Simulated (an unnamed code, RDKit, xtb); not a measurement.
# C2H8AlBO: which of the isomers drawn lies lowest?

A sample of isomers of C2H8AlBO is drawn. Aim: find which of them has the lowest free energy at 298.15 K, then its properties. The sample is small against all isomers, and the most stable one of this formula need not be in it.

Plan: many cheap relaxations first (GFN2-xTB), then density-functional screening, relaxation at r2SCAN-D4/def2-SVP, vibrations (at GFN2-xTB) and a final energy. The numbers are computed, not measured.

2 further runs of the same task are left out: 2 set aside as unsound or not needed.

## (1) Drawing up candidates

Isomers were taken from a list of plausible structures; this is a sample, not all of them. That gives 4 candidates.

| label | SMILES | spin |
| --- | --- | --- |
| c042 | [BH2][Al]([CH3])[CH2]O | singlet |
| c259 | B[CH2][Al]([CH3])[OH] | singlet |
| c676 | B[C@@H](O)[AlH][CH3] | singlet |
| c734 | B[CH2][AlH][CH2]O | singlet |

Candidates are built by distance geometry, with a force field where one applies, in up to four conformers (letters a to d).

## (2) First filter: tight binding

All 16 starts are relaxed the same way. One of them, c042c (taken from a list of positional isomers, embedded by distance geometry and UFF), in full:

Input file start.xyz:

```xyz
13
c042c
C      0.976064    -0.882103     1.100092
C      0.310310    -2.256127    -2.050076
Al    -0.278077    -1.124988    -0.534858
B     -2.223563    -0.431850    -0.356429
O      1.620770    -1.895691    -2.372242
H     -2.936431    -0.632321    -1.285614
H     -2.564323     0.155550     0.598237
H      0.457823    -1.369197     1.958784
H      1.892899    -1.473523     0.885743
H      1.134127     0.122088     1.270537
H      0.251760    -3.318888    -1.720831
H     -0.400786    -2.040280    -2.891157
H      1.862943    -2.467188    -3.168277
```

On the command line:

```bash
$ xtb start.xyz --gfn 2 --opt
```

Output, shortened:

```text
* xtb version 6.7.1
[...]
          :  # basis functions                  34          :
[...]
          :  # electrons                        28          :
[...]
          :  Hamiltonian                  GFN2-xTB          :
[...]
          :  net charge                          0          :
          :  unpaired electrons                  0          :
[...]
   *** convergence criteria satisfied after 21 iterations ***
[...]
   *** GEOMETRY OPTIMIZATION CONVERGED AFTER 40 ITERATIONS ***
[...]
   *** convergence criteria satisfied after 3 iterations ***
[...]
         ::                     SUMMARY                     ::
         :::::::::::::::::::::::::::::::::::::::::::::::::::::
         :: total energy             -14.647389393993 Eh    ::
         :: gradient norm              0.000655892899 Eh/a0 ::
         :: HOMO-LUMO gap              1.695311595608 eV    ::
         ::.................................................::
         :: SCC energy               -14.796353084081 Eh    ::
         :: -> isotropic ES            0.053930050885 Eh    ::
         :: -> anisotropic ES          0.008770575085 Eh    ::
         :: -> anisotropic XC         -0.001041878691 Eh    ::
         :: -> dispersion             -0.005862197538 Eh    ::
         :: repulsion energy           0.148963690089 Eh    ::
         :: add. restraining           0.000000000000 Eh    ::
         :: total charge               0.000000000000 e     ::
         :::::::::::::::::::::::::::::::::::::::::::::::::::::
[...]
        14        2.0000           -0.3337366              -9.0814 (HOMO)
        15                         -0.2714350              -7.3861 (LUMO)
[...]
          | TOTAL ENERGY              -14.647389393993 Eh   |
          | GRADIENT NORM               0.000655892899 Eh/α |
          | HOMO-LUMO GAP               1.695311595608 eV   |
           -------------------------------------------------
[...]
```

## (3) Distinct minima at GFN2-xTB

16 of the 16 relaxations converged; 8 ended on a minimum already found. 8 distinct structures remain:

| label | start | SMILES after | spin | energy (kcal/mol) | note |
| --- | --- | --- | --- | --- | --- |
| c259b | drawn | B[CH2][Al]([CH3])[OH] | singlet | 0.0 |  |
| c259c | drawn | B[CH2][Al]([CH3])[OH] | singlet | 0.3 |  |
| c676a | drawn | [BH2][CH]1[OH][AlH]1[CH3] ‡ | singlet | 37.8 | bonds changed |
| c676d | drawn | [BH2][CH]1[OH][AlH]1[CH3] ‡ | singlet | 38.1 | bonds changed |
| c734c | drawn | [BH2][CH2][AlH]1[CH2][OH]1 ‡ | singlet | 44.0 | bonds changed |
| c734a | drawn | [BH2][CH2][AlH]1[CH2][OH]1 ‡ | singlet | 44.1 | bonds changed |
| c042c | drawn | [BH2][Al]1([CH3])[CH2][OH]1 ‡ | singlet | 73.3 | bonds changed |
| c042d | drawn | [BH2][Al]1([CH3])[CH2][OH]1 ‡ | singlet | 73.4 | bonds changed |

‡ marks the bonded skeleton alone, with all bonds drawn single: no Lewis structure was assigned that passes a check against the bond lengths.

## (4) Second filter: single points

A choice of the minima (the low ones first, few conformers of a pattern, up to a cap) and the lowest that fell apart get a single point at r2SCAN-D4/def2-SVP on the tight-binding geometry, and one at HF/STO-3G for comparison. The lowest singlets are also tried as triplets at the same geometry (label ending in t). The first, c259b:

Input file input.yaml:

```yaml
crystal:
  periodic: [false, false, false]
  atoms:
    - {symbol: C, position_ang: [-0.152610, 0.692275, 1.260951]}
    - {symbol: C, position_ang: [-0.080549, 0.273073, -2.233325]}
    - {symbol: Al, position_ang: [0.355764, -0.368332, -0.395472]}
    - {symbol: B, position_ang: [-1.426296, -0.096183, 1.553215]}
    - {symbol: O, position_ang: [1.164514, -1.786699, -0.195465]}
    - {symbol: H, position_ang: [-2.447460, 0.222565, 1.064803]}
    - {symbol: H, position_ang: [-1.402352, -1.047950, 2.241608]}
    - {symbol: H, position_ang: [0.672263, 0.599041, 1.971728]}
    - {symbol: H, position_ang: [-0.264580, 1.729749, 0.941741]}
    - {symbol: H, position_ang: [-0.606388, -0.489711, -2.813523]}
    - {symbol: H, position_ang: [0.830087, 0.507096, -2.791700]}
    - {symbol: H, position_ang: [-0.702051, 1.170332, -2.239541]}
    - {symbol: H, position_ang: [1.611103, -2.609374, -0.055474]}
basis:
  gaussian:
    orbitals: def2-SVP
scf:
  lower_state_search: "off"
output: {orbitals: {seedname: orbitals}}
hamiltonian:
  xc: {name: r2SCAN}
  dispersion: d4
```

On the command line:

```bash
$ dft run input.yaml --threads 2 --pin off --max-ram 5220MiB --events-out events.jsonl --progress --plain --runs-dir runs
```

Output, shortened:

```text
Warning: RAYON_NUM_THREADS=2 ignored (pool sized by the plan → 2); use --threads N
Functional definition: r2SCAN
  name "r2SCAN"
[...]
1270 factors; their error is unknown
[...]
mean field -11516.70017192 eV, -423.2309250181 hartree, gradient 3.9e-6 eV, S^2 0.000000; 0 other end points of the search recorded, 0 dependent functions left out
reference -11516.70018469 eV, -423.2309254875 hartree; 23, 23 occupied and 91, 91 virtual orbitals, 1270 factors
Total energy: -11516.75968834 eV, -423.2331122064 hartree
Checks for a lower state left out: stability, starts, cluster_reference, orbital_swaps, neighbouring_geometries, increment
```

Run time: 2 s. Hardware: 2 threads of Intel Xeon Platinum 8259CL at 2.50GHz (Skylake/Cascade Lake), shared host; peak memory 0.15 GiB.

Relative energies in kcal/mol, each column from its lowest structure that stays in one piece:

| label | SMILES | spin | GFN2-xTB | HF/STO-3G | r2SCAN-D4/def2-SVP |
| --- | --- | --- | --- | --- | --- |
| c259b | B[CH2][Al]([CH3])[OH] | singlet | 0.0 | 0.0 | 0.0 |
| c259c | B[CH2][Al]([CH3])[OH] | singlet | 0.3 | 0.2 | 1.3 |
| c676d | [BH2][CH]1[OH][AlH]1[CH3] ‡ | singlet | 38.1 | 19.9 | 49.7 |
| c676a | [BH2][CH]1[OH][AlH]1[CH3] ‡ | singlet | 37.8 | 20.6 | 49.8 |
| c259bt | B[CH2][Al]([CH3])[OH] | triplet | – | – | 91.7 |
| c676dt | [BH2][CH]1[OH][AlH]1[CH3] ‡ | triplet | – | – | 149.0 |

‡ marks the bonded skeleton alone, with all bonds drawn single: no Lewis structure was assigned that passes a check against the bond lengths.

[end of part 1 of 3]
